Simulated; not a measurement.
# Ga3IrRu: one candidate of a structure search, part 2 of 2

Aim: relax a trial structure of Ga3IrRu and see where it ends.

DFT PBE, scalar-relativistic, plane waves, PAW. The steps go on from the part before.

### Step 4. Spin check on a coarse mesh

input.yaml reads:

```yaml
crystal:
  lattice:
    - [4.6789722635, 0.0, 0.0]
    - [0.0, 4.6789722635, 0.0]
    - [0.0, 0.0, 4.6789722635]
  atoms:
    - { symbol: Ga, position: [0.5, 0.5, 0.0] }
    - { symbol: Ga, position: [0.0, 0.5, 0.5] }
    - { symbol: Ga, position: [0.5, 0.0, 0.5] }
    - { symbol: Ru, position: [0.0, 0.0, 0.0], spin: 1.0 }
    - { symbol: Ir, position: [0.5, 0.5, 0.5], spin: 1.0 }
basis:
  ecutwfc: 420
kpoints:
  mp_grid: { grid: [4, 4, 4] }
hamiltonian:
  xc: pbe
scf:
  occupations: { method: gaussian, width: 0.1 }
  lower_state_search: "off"
output:
  forces: true
  stress: true
  eigenvalues: true
  populations: true
magnetization:
  spin_polarized: true
```

On the command line:

```sh
> dft run input.yaml --threads 1 --pin off --max-ram 2560MiB --backend cpu --events-out ev --progress --plain --runs-dir out
```

The program printed, cut to the lines that bear on the results:

```text
[...]
SCF converged after 19 iterations
Magnetization: 2.3524 μB (37.1762 up, 34.8238 down)
Absolute magnetization: 2.4189 μB (∫|ρ↑−ρ↓|, with the PAW one-centre terms)
Spin contamination: 0.0692 ħ² per cell (⟨S²⟩ above its minimum at these occupations)
Per-site moments (μB) at R_I (Å): [(0.015089512313954091, 0.9650380293468751), (0.015089512313953826, 0.9650380293468751), (0.015089512313953994, 0.9650380293468751), (2.032636948650057, 1.3647698693081556), (0.07862546182851271, 0.9650380293468751)]
Free energy (F): -29160.079013 eV
[...]
E sigma→0 (E₀):  -29160.063214 eV
Entropy (-TS):   -0.031598 eV (-6.320 meV/atom)
Fermi energy:    11.285861 eV
[...]
--- Forces (eV/Å), atoms counted from 1 ---
  atom   1  Ga    -0.00000000     0.00000000     0.00000000
  atom   2  Ga     0.00000000     0.00000000     0.00000000
  atom   3  Ga     0.00000000    -0.00000000     0.00000000
  atom   4  Ru    -0.00000000     0.00000000     0.00000000
  atom   5  Ir     0.00000000    -0.00000000     0.00000000
[...]
--- Stress (GPa, compression-positive) ---
        2.182377       0.000000      -0.000000
        0.000000       2.182377       0.000000
        0.000000       0.000000       2.182377
  P = ⅓ Tr σ = 2.1824 GPa (21.824 kbar)
--- Band table (eV; the first three rows and the last of 20) ---
[...]
--- Löwdin populations: 5 sites ---
  site symbol       q [e]    m [muB]
     0     Ga     13.1321     0.0272
     1     Ga     13.1321     0.0272
     2     Ga     13.1321     0.0272
     3     Ru     15.7855     2.1729
     4     Ir     16.6582     0.0924
  spilling = 0.002223 (of n_electrons = 72.000000)
```

It took 13 s on 1 thread of Arm Neoverse V1, shared host; peak memory 0.42 GiB.

Per atom:

```csv
atom,moment in the atom's sphere (μB),Löwdin electrons
Ga1,0.02,13.13
Ga2,0.02,13.13
Ga3,0.02,13.13
Ru4,2.03,15.79
Ir5,0.08,16.66
```

The Löwdin counts miss 0.16 of the 72 electrons, which the atomic orbitals do not span, so they are no charges.

The same cell is solved with trial moments on Ir and Ru. The largest site moment that stays is 2.03 μB and the cell's total 2.35 μB. The workflow keeps spin only above 0.25 μB on a site, so spin is kept from here on.

### Step 5. Full relaxation

The end of the coarse run is made exact in the group found at a tolerance of 0.06 Å and reduced to its primitive cell.

input.yaml reads:

```yaml
crystal:
  lattice:
    - [4.6789722635, 0.0, 0.0]
    - [0.0, 4.6789722635, 0.0]
    - [0.0, 0.0, 4.6789722635]
  atoms:
    - { symbol: Ga, position: [0.5, 0.5, 0.0] }
    - { symbol: Ga, position: [0.0, 0.5, 0.5] }
    - { symbol: Ga, position: [0.5, 0.0, 0.5] }
    - { symbol: Ru, position: [0.0, 0.0, 0.0], spin: 2.24 }
    - { symbol: Ir, position: [0.5, 0.5, 0.5] }
basis:
  ecutwfc: 420
kpoints:
  mp_grid: { grid: [8, 8, 8] }
hamiltonian:
  xc: pbe
scf:
  occupations: { method: gaussian, width: 0.1 }
output:
  forces: true
  stress: true
  eigenvalues: true
  populations: true
  write_density: true
  write_potential: true
  elf: true
  volumetric_format: npy
magnetization:
  spin_polarized: true
relax:
  adjacent_minimum: "off"
  f_tol: 0.01
  max_steps: 80
  cell: { stress_tol: 0.05 }
```

On the command line:

```sh
> dft run input.yaml --threads 1 --pin off --max-ram 2560MiB --backend cpu --events-out ev --progress --plain --runs-dir out
```

The program printed:

```text
Warning: RAYON_NUM_THREADS=1 ignored (pool sized by the plan → 1); use --threads N
Engine: dft, aarch64-unknown-linux-gnu
Pseudopotentials: kind: paw
Pseudopotential: Ga, paw, valence charge 13, recommended cutoff 420 eV (normal), Ga.paw
Pseudopotential: Ru, paw, valence charge 16, recommended cutoff 420 eV (normal), Ru.paw
Pseudopotential: Ir, paw, valence charge 17, recommended cutoff 420 eV (normal), Ir.paw
Functional definition: PBE
  parameter kappa = 0.804
  parameter beta = 0.06672455060314922
  exchange = pbe_x(kappa = kappa, mu = beta*pi^2/3)
  correlation = pbe_c(beta = beta)
Crystal: 5 atoms, lattice volume = 102.436 Å³
Basis set: ecut = 420 eV, 2007 PW (Γ), exchange–correlation on 64×64×64 points (8 copies of the dense FFT grid, shifted against one another)
Bands: 45, of which v1, the nominal top of the filled ones, is band 36 counted from 1 (35 counted from 0)
Symmetry: 48 space group operations
Space group: Pm-3m (ITA 221), of the structure as read, at distance tolerance 4.7e-5 Å
Magnetic group: BNS 221.92 (UNI 1594), of the structure as read, at distance tolerance 4.7e-5 Å
k-points: 35 of 512
Non-local potential: Ga, projectors of the file, l = 0: 2, l = 1: 2, l = 2: 3, l = 3: 1
Non-local potential: Ru, projectors of the file, l = 0: 3, l = 1: 2, l = 2: 2, l = 3: 1
Non-local potential: Ir, projectors of the file, l = 0: 3, l = 1: 2, l = 2: 2, l = 3: 1
PAW form: soft (Blöchl's): semilocal exchange-correlation on the pseudo side does not see the compensation charge
PAW one-centre angular grid: Ga, 590 points (default); XC on 64 Gauss nodes
PAW one-centre angular grid: Ru, 590 points (default); XC on 64 Gauss nodes
PAW one-centre angular grid: Ir, 590 points (default); XC on 64 Gauss nodes
Initial density: superposition of atomic densities (chi_scale 0.1, normalization cell)
Starting moments: Σ|m| = 2.24 μB on 1 of 5 sites
Initial wavefunctions: pseudopotential atomic-orbital guess
Functional: x = pbe(κ = 0.804, μ = 0.2195149727645171), c = pbe(β = 0.06672455060314922)
SCF iter   1: F=—  HF=-29161.939003 eV  |F-HF|=—  |Δ(HF+E_count)|=         —  Δρ=3.18e-2 (↑2.82e-2 ↓3.18e-2)  dr2=1.01e1  dr2_m=2.00e-2  M=2.465 μB ∫|m|=2.545 μB  β_m=0.30  ethr=3.10e-3  ⟨swp⟩=6.9  Hψ=11335  notcnv=0
Mixer restart at iter 1: flushing history
preconditioner: auto → Kerker (q_TF=auto, 2.573 Å⁻¹)  [metal: Δε(μ)=0.003 eV  Ē_g=12.527 eV  σ=0.100 eV  W_gap=0.02  n_scr=26 (ndim 8)  ℏωp=27.5 eV  f_vac=0.000  D(μ)=5.32/eV (n_scr^D=56)]
spin=Collinear: Kerker preconditioning applied to the charge; magnetization (m = ρ↑ − ρ↓) channel mixes plain (no charge-response kernel on spin).
SCF iter   2: F=—  HF=-29160.827717 eV  |F-HF|=—  |Δ(HF+E_count)|=    1.11e0  Δρ=2.00e-2 (↑1.78e-2 ↓2.00e-2)  dr2=4.06e0  dr2_m=1.34e-2  M=2.477 μB ∫|m|=2.563 μB  β_m=0.51  ethr=3.10e-3  ⟨swp⟩=2.0  Hψ=4336  notcnv=0  defer=146
SCF iter   3: F=—  HF=-29160.043926 eV  |F-HF|=—  |Δ(HF+E_count)|=   7.84e-1  Δρ=9.35e-3 (↑8.21e-3 ↓9.35e-3)  dr2=3.07e-1  dr2_m=7.39e-3  M=2.463 μB ∫|m|=2.571 μB  β_m=0.73  ethr=3.10e-3  ⟨swp⟩=2.1  Hψ=4461  notcnv=0  defer=155
SCF iter   4: F=—  HF=-29160.052776 eV  |F-HF|=—  |Δ(HF+E_count)|=   8.85e-3  Δρ=5.98e-3 (↑3.75e-3 ↓5.98e-3)  dr2=6.38e-2  dr2_m=6.84e-3  M=2.406 μB ∫|m|=2.527 μB  β_m=0.66  ethr=4.27e-4  ⟨swp⟩=2.0  Hψ=6573  notcnv=0  defer=151
SCF iter   5: F=—  HF=-29160.040830 eV  |F-HF|=—  |Δ(HF+E_count)|=         —  Δρ=5.88e-3 (↑2.12e-3 ↓5.88e-3)  dr2=1.77e-2  dr2_m=1.14e-2  M=2.350 μB ∫|m|=2.457 μB  β_m=0.66  ethr=8.87e-5  ⟨swp⟩=2.0  Hψ=5116  notcnv=0  defer=151
Mixer restart at iter 5: flushing history
SCF iter   6: F=—  HF=-29160.046560 eV  |F-HF|=—  |Δ(HF+E_count)|=   5.73e-3  Δρ=4.32e-3 (↑1.26e-3 ↓4.32e-3)  dr2=8.11e-3  dr2_m=5.36e-3  M=2.351 μB ∫|m|=2.451 μB  β_m=0.83  ethr=2.46e-5  ⟨swp⟩=2.1  Hψ=5027  notcnv=0  defer=151
SCF iter   7: F=—  HF=-29160.053069 eV  |F-HF|=—  |Δ(HF+E_count)|=   6.51e-3  Δρ=1.99e-3 (↑9.16e-4 ↓1.99e-3)  dr2=3.79e-3  dr2_m=8.64e-4  M=2.368 μB ∫|m|=2.459 μB  β_m=0.76  ethr=1.13e-5  ⟨swp⟩=2.0  Hψ=5638  notcnv=0  defer=151
SCF iter   8: F=—  HF=-29160.052764 eV  |F-HF|=—  |Δ(HF+E_count)|=   3.05e-4  Δρ=9.12e-4 (↑4.16e-4 ↓9.12e-4)  dr2=6.17e-4  dr2_m=3.47e-4  M=2.388 μB ∫|m|=2.473 μB  β_m=0.88  ethr=5.27e-6  ⟨swp⟩=2.0  Hψ=5877  notcnv=0  defer=147
SCF iter   9: F=—  HF=-29160.053187 eV  |F-HF|=—  |Δ(HF+E_count)|=   4.24e-4  Δρ=7.09e-4 (↑1.33e-4 ↓7.09e-4)  dr2=2.12e-4  dr2_m=1.21e-4  M=2.400 μB ∫|m|=2.486 μB  β_m=0.91  ethr=8.56e-7  ⟨swp⟩=2.0  Hψ=5248  notcnv=0  defer=147
SCF iter  10: F=—  HF=-29160.053277 eV  |F-HF|=—  |Δ(HF+E_count)|=   8.97e-5  Δρ=2.79e-4 (↑8.05e-5 ↓2.79e-4)  dr2=3.47e-5  dr2_m=2.02e-5  M=2.408 μB ∫|m|=2.493 μB  β_m=0.96  ethr=2.94e-7  ⟨swp⟩=2.0  Hψ=5640  notcnv=0  defer=147
SCF iter  11: F=—  HF=-29160.053274 eV  |F-HF|=—  |Δ(HF+E_count)|=   2.63e-6  Δρ=2.32e-4 (↑4.09e-5 ↓2.32e-4)  dr2=2.06e-5  dr2_m=1.33e-5  M=2.412 μB ∫|m|=2.496 μB  β_m=0.86  ethr=4.82e-8  ⟨swp⟩=2.0  Hψ=5653  notcnv=0  defer=147
SCF iter  12: F=—  HF=-29160.053295 eV  |F-HF|=—  |Δ(HF+E_count)|=   2.07e-5  Δρ=7.17e-5 (↑1.06e-5 ↓7.17e-5)  dr2=1.51e-6  dr2_m=1.27e-6  M=2.410 μB ∫|m|=2.493 μB  β_m=0.93  ethr=2.87e-8  ⟨swp⟩=2.0  Hψ=5632  notcnv=0  defer=147
SCF iter  13: F=—  HF=-29160.053297 eV  |F-HF|=—  |Δ(HF+E_count)|=   1.67e-6  Δρ=5.34e-6 (↑2.26e-6 ↓5.34e-6)  dr2=4.76e-8  dr2_m=6.64e-9  M=2.409 μB ∫|m|=2.493 μB  β_m=0.97  ethr=2.10e-9  ⟨swp⟩=2.0  Hψ=5643  notcnv=0  defer=147
SCF iter  14: F=—  HF=-29160.053297 eV  |F-HF|=—  |Δ(HF+E_count)|=   2.43e-8  Δρ=2.34e-6 (↑8.38e-7 ↓2.34e-6)  dr2=7.57e-9  dr2_m=1.42e-9  M=2.409 μB ∫|m|=2.493 μB  β_m=0.98  ethr=6.62e-11  ⟨swp⟩=2.0  Hψ=5629  notcnv=0  defer=147
SCF iter  15: F=-29160.053297 eV  HF=-29160.053297 eV  |F-HF|=1.08e-9  |Δ(HF+E_count)|=   2.42e-9  Δρ=1.03e-6 (↑3.15e-7 ↓1.03e-6)  dr2=2.03e-9  dr2_m=2.13e-10  M=2.409 μB ∫|m|=2.493 μB  ethr=1.05e-11  ⟨swp⟩=10.5  Hψ=17173  notcnv=0
SCF 1 converged in 15 iterations: F = -29160.053297 eV  dr2 = 2.03e-9
relax step   1: F+E_penalty+E_count = -29160.05329662 eV  Δ(F+E_penalty+E_count) = +0.000e0 eV  max|allowed force component| = 8.083e-29 eV/Å  Δτ_max = 0.0000 Å  P = +2.566 GPa  Ω = 102.436 Å³  (15 SCF iters, dr2 threshold 1.00e-7 eV, accepted)
[... 20 lines left out ...]
relax step   2: F+E_penalty+E_count = -29160.07615474 eV  Δ(F+E_penalty+E_count) = -2.286e-2 eV  max|allowed force component| = 1.482e-29 eV/Å  Δτ_max = 0.0000 Å  P = +0.188 GPa  Ω = 105.289 Å³  energy of the carried Pulay correction = -9.640e-4 eV  (10 SCF iters, dr2 threshold 5.00e-7 eV, accepted)
[... 14 lines left out ...]
relax step   3: F+E_penalty+E_count = -29160.07622340 eV  Δ(F+E_penalty+E_count) = -6.865e-5 eV  max|allowed force component| = 5.890e-30 eV/Å  Δτ_max = 0.0000 Å  P = +0.014 GPa  Ω = 105.521 Å³  energy of the carried Pulay correction = -1.041e-3 eV  (9 SCF iters, dr2 threshold 8.82e-8 eV, accepted)
[... 16 lines left out ...]
relax step   4: F+E_penalty+E_count = -29160.07723516 eV  Δ(F+E_penalty+E_count) = -1.012e-3 eV  max|allowed force component| = 2.085e-29 eV/Å  Δτ_max = 0.0000 Å  P = +0.008 GPa  Ω = 105.521 Å³  stress off target by 8.31e-3 GPa  SCF on the basis re-selected at this cell (its energy is not comparable with the rows above)  (11 SCF iters)
basis re-selected at this cell: Δ(F+E_penalty+E_count) = -1.012e-3 eV, ΔP = -0.006 GPa vs the last step (what re-selecting the basis moved, of the pressure what is left beyond the Pulay correction that the steps carried, after the strain that the cell walked since its last selection, with what the two solves' SCF thresholds leave and, on support functions, any second-order correction that the steps lacked; it is no measure of the basis error at this ecutwfc). This SCF's stress stands 8.31e-3 GPa from its target on what of the cell is left free (relax.cell.stress_tol is 5.00e-2 GPa) and its largest allowed force component is 2.09e-29 eV/Å (relax.f_tol is 1.00e-2 eV/Å): within both
SCF converged after 11 iterations
Magnetization: 2.5329 μB (37.2664 up, 34.7336 down)
Absolute magnetization: 2.6051 μB (∫|ρ↑−ρ↓|, with the PAW one-centre terms)
Spin contamination: 0.0743 ħ² per cell (⟨S²⟩ above its minimum at these occupations)
Per-site moments (μB) at R_I (Å): [(0.017542231160582213, 0.9746301297296023), (0.017542231160582285, 0.9746301297296023), (0.01754223116058204, 0.9746301297296023), (2.186894883437613, 1.3783351477610526), (0.09345031370235168, 0.9746301297296023)]
Free energy (F): -29160.077235 eV
Harris-Foulkes:  -29160.077235 eV  (|F-HF|=2.91e-11)
Internal energy: -29160.043078 eV  (E = F + TS)
E sigma→0 (E₀):  -29160.060157 eV
Entropy (-TS):   -0.034157 eV (-6.831 meV/atom)
Fermi energy:    10.825683 eV
--- Per-component energies (eV) ---
  E_band       = -627.908786
  E_kinetic    = 1482.649514
  E_local      = -9810.906562  (includes V_loc(G=0)·N_el)
  E_nonlocal   = 1694.950659
  E_hartree    = 4198.597804
  E_xc         = -661.442266
  E_vxc        = -706.718158  (∫ρ·V_xc dr)
  E_paw        = -18650.030305  (= ΣΔE_a)
  E_vpaw       = -1685.079388  (= ΣTr[D̂ρ^β])
  E_aug_tail   = -0.000435  (compensation charges beyond the density's cutoff)
  E_ewald      = -7413.861489
  E_smearing   = -0.034157  (= −TS)
  E_closure    = 0.000000  (closes the sum)
  Σ components = -29160.077235   (vs F -29160.077235, Δ=0.00e0)
--- Forces (eV/Å), atoms counted from 1 ---
  atom   1  Ga    -0.00000000    -0.00000000     0.00000000
  atom   2  Ga     0.00000000    -0.00000000    -0.00000000
  atom   3  Ga    -0.00000000     0.00000000     0.00000000
  atom   4  Ru     0.00000000    -0.00000000    -0.00000000
  atom   5  Ir     0.00000000     0.00000000     0.00000000
  max |Σ_I F_I| component: 2.20e-29 eV/Å
--- Stress (GPa, compression-positive) ---
        0.008305      -0.000000       0.000000
       -0.000000       0.008305       0.000000
        0.000000       0.000000       0.008305
  P = ⅓ Tr σ = 0.0083 GPa (0.083 kbar)
--- Band table (eV; the first three rows and the last of 70) ---
  k-point 0 ↑: bands = ["-81.2608", "-61.7104", "-38.2486", "-38.2486", "-38.2486", "-31.7959", "-31.7959", "-31.7959", "-4.2530", "-4.2098", "-4.2098", "-4.1588", "-4.1588", "-4.1588", "-4.0991", "-4.0991", "-4.0621", "-4.0621", "-4.0621", "-4.0136", "-3.9428", "-3.9428", "-3.9428", "1.1721", "4.6471", "4.6471", "8.1104", "8.1104", "8.1104", "9.0051", "9.0051", "9.0051", "9.2389", "9.2389", "9.2450", "9.2450", "9.2450", "11.1253", "13.0319", "13.0319", "14.2851", "14.2851", "14.2851", "15.5265", "15.5265"]
[... 3 lines left out ...]
--- Relaxed structure (3 steps of the walk, 3 accepted, 1 SCFs on fresh bases) ---
  F+E_penalty+E_count = -29160.07723516 eV   max|allowed force component| = 2.085e-29 eV/Å   (the final SCF, on the basis selected at the relaxed cell)
  cell:  # Å, volume = 105.5207 Å³
    - [4.725479416870799, 2.3697966112577316e-35, 2.5679065925163143e-34]
    - [8.789563092548517e-35, 4.725479416870799, 0.0]
    - [2.5679065925163143e-34, 0.0, 4.725479416870799]
  atoms:
    - { symbol: Ga, position: [0.5, 0.5, 3.0013512341957847e-37] }
    - { symbol: Ga, position: [-3.08710412658411e-36, 0.5, 0.5] }
    - { symbol: Ga, position: [0.5, 1.2166191610185861e-36, 0.5] }
    - { symbol: Ru, position: [5.9169495759708935e-36, -4.16973439322196e-36, -5.57393800636361e-37] }
    - { symbol: Ir, position: [0.5, 0.5, 0.5] }
--- Löwdin populations: 5 sites ---
  site symbol       q [e]    m [muB]
     0     Ga     13.1501     0.0305
     1     Ga     13.1501     0.0305
     2     Ga     13.1501     0.0305
     3     Ru     15.7487     2.3273
     4     Ir     16.6405     0.1071
  spilling = 0.002227 (of n_electrons = 72.000000)
```

It took 2.2 min on 1 thread of Arm Neoverse V1, shared host; peak memory 0.57 GiB.

Relaxation path:

| step | energy from step 1 (eV/cell) | largest force component (eV/Å) | pressure (GPa) | volume (Å³) |
| --- | --- | --- | --- | --- |
| 1 | 0.0000 | 0.0000 | 2.57 | 102.44 |
| 2 | -0.0229 | 0.0000 | 0.19 | 105.29 |
| 3 | -0.0229 | 0.0000 | 0.01 | 105.52 |
| 4 | -0.0239 | 0.0000 | 0.01 | 105.52 |

Step 1 is the start. Step 4 repeats the geometry before it on a plane-wave basis chosen anew for that cell, so its energy need not be comparable with the rows above.

|  | before | after | change |
| --- | --- | --- | --- |
| a (Å) | 4.679 | 4.725 | +1.0 % |
| b (Å) | 4.679 | 4.725 | +1.0 % |
| c (Å) | 4.679 | 4.725 | +1.0 % |
| volume (Å³/atom) | 20.49 | 21.10 | +3.0 % |
| shortest distance (Å) | 2.339 | 2.363 | +1.0 % |
| space group (0.01 Å) | Pm-3m | Pm-3m | same |

The run keeps the 48 symmetry operations of the start, so it could not have lowered the symmetry.

By site:

```csv
atom,moment in the atom's sphere (μB),Löwdin electrons
Ga1,0.02,13.15
Ga2,0.02,13.15
Ga3,0.02,13.15
Ru4,2.19,15.75
Ir5,0.09,16.64
```

The Löwdin counts miss 0.16 of the 72 electrons, which the atomic orbitals do not span, so they are no charges.

Density in a lattice plane of the grid's cell (edges 4.73 and 4.73 Å, at 0.500 of the third edge), which holds Ga and Ir.

Ten even steps from ' ' (0.02 e/Å³) to '@' (52.22 e/Å³):
```
                    ..--++--..                  
                        ..                      
                                                
                                                
                                                
                                                
                                                
..                    ......                    
++--..              ..........              ..--
@@**..              ..........              ..**
++--..              ..........              ..--
..                    ......                    
                                                
                                                
                                                
                                                
                                                
                        ..                      
                    ..--++--..                  
                    ..**@@**..                  
```
Columns run along the first of these edges and rows up along the second, over one cell in 24 and 20 even steps from the bottom left corner. Atoms in the plane (fractional): Ga at (0.50, 0.00), Ga at (1.00, 0.50), Ir at (0.50, 0.50).

ELF in the same plane.

Values, 12 rows by 12 columns:
```
0.08 0.10 0.17 0.26 0.26 0.13 0.04 0.13 0.26 0.26 0.17 0.10
0.15 0.17 0.23 0.34 0.34 0.34 0.33 0.34 0.34 0.34 0.23 0.17
0.23 0.26 0.34 0.38 0.41 0.39 0.38 0.39 0.41 0.38 0.34 0.26
0.24 0.26 0.34 0.41 0.31 0.40 0.46 0.40 0.31 0.41 0.34 0.26
0.04 0.13 0.34 0.39 0.40 0.68 0.64 0.68 0.40 0.39 0.34 0.13
0.52 0.04 0.33 0.38 0.46 0.64 0.28 0.64 0.46 0.38 0.33 0.04
0.04 0.13 0.34 0.39 0.40 0.68 0.64 0.68 0.40 0.39 0.34 0.13
0.24 0.26 0.34 0.41 0.31 0.40 0.46 0.40 0.31 0.41 0.34 0.26
0.23 0.26 0.34 0.38 0.41 0.39 0.38 0.39 0.41 0.38 0.34 0.26
0.15 0.17 0.23 0.34 0.34 0.34 0.33 0.34 0.34 0.34 0.23 0.17
0.08 0.10 0.17 0.26 0.26 0.13 0.04 0.13 0.26 0.26 0.17 0.10
0.07 0.08 0.15 0.23 0.24 0.04 0.52 0.04 0.24 0.23 0.15 0.08
```
Columns run along the first of these edges and rows up along the second, over one cell in 12 and 12 even steps from the bottom left corner. Atoms in the plane (fractional): Ga at (0.50, 0.00), Ga at (1.00, 0.50), Ir at (0.50, 0.50).

Both are smooth fields of the valence electrons: close to the nuclei they are not physical.

Spin density (up less down) in a lattice plane of the grid's cell (edges 4.73 and 4.73 Å, at 0.500 of the third edge), which holds Ga and Ir.

Ten even steps from ' ' (-0.03 e/Å³) to '@' (0.04 e/Å³):
```
--------------====++==--::--==++====------------
--------------====++++++==++++++====------------
------------======++++++++++++++======----------
------------======++++******++++======----------
------============++++******++++============----
================++++****++****++++==============
==========++++++++**##******##**++++++++========
====++++++++++++**##%%%%##%%%%##**++++++++++++==
::--==++++**++++**##@@@@@@@@@@##**++++**++++==--
  ..==++******++++**%%@@@@@@%%**++++******++==..
::--==++++**++++**##@@@@@@@@@@##**++++**++++==--
====++++++++++++**##%%%%##%%%%##**++++++++++++==
==========++++++++**##******##**++++++++========
================++++****++****++++==============
------============++++******++++============----
------------======++++******++++======----------
------------======++++++++++++++======----------
--------------====++++++==++++++====------------
--------------====++==--::--==++====------------
--------------====++==::  ::==++====------------
```
Columns run along the first of these edges and rows up along the second, over one cell in 24 and 20 even steps from the bottom left corner. Atoms in the plane (fractional): Ga at (0.50, 0.00), Ga at (1.00, 0.50), Ir at (0.50, 0.50).

### Step 6. Results

This closing draws on all 2 parts. Changes of volume or cell count from the first structure of part 1.

```
                              quantity                                                                      value
symmetry at the end (tolerance 0.05 Å)                                                space group Pm-3m (No. 221)
                     conventional cell  a = 4.725 Å, b = 4.725 Å, c = 4.725 Å, α = 90.00°, β = 90.00°, γ = 90.00°
                                volume                                                              21.10 Å³/atom
              energy over the elements                                                              +0.60 eV/atom
                       gap on the mesh                                                               none (metal)
                          total moment                                                               2.53 μB/cell
```

What this shows: The space group Pm-3m (No. 221) is kept, and the volume per atom grows by 52.4 % from the first guess. The formation energy is positive, so the separate elements lie lower. No finished test with a distortion of lower symmetry is shown, so the end may be a saddle point. Spin-orbit coupling is left out for Ir. Other magnetic orders were not searched.
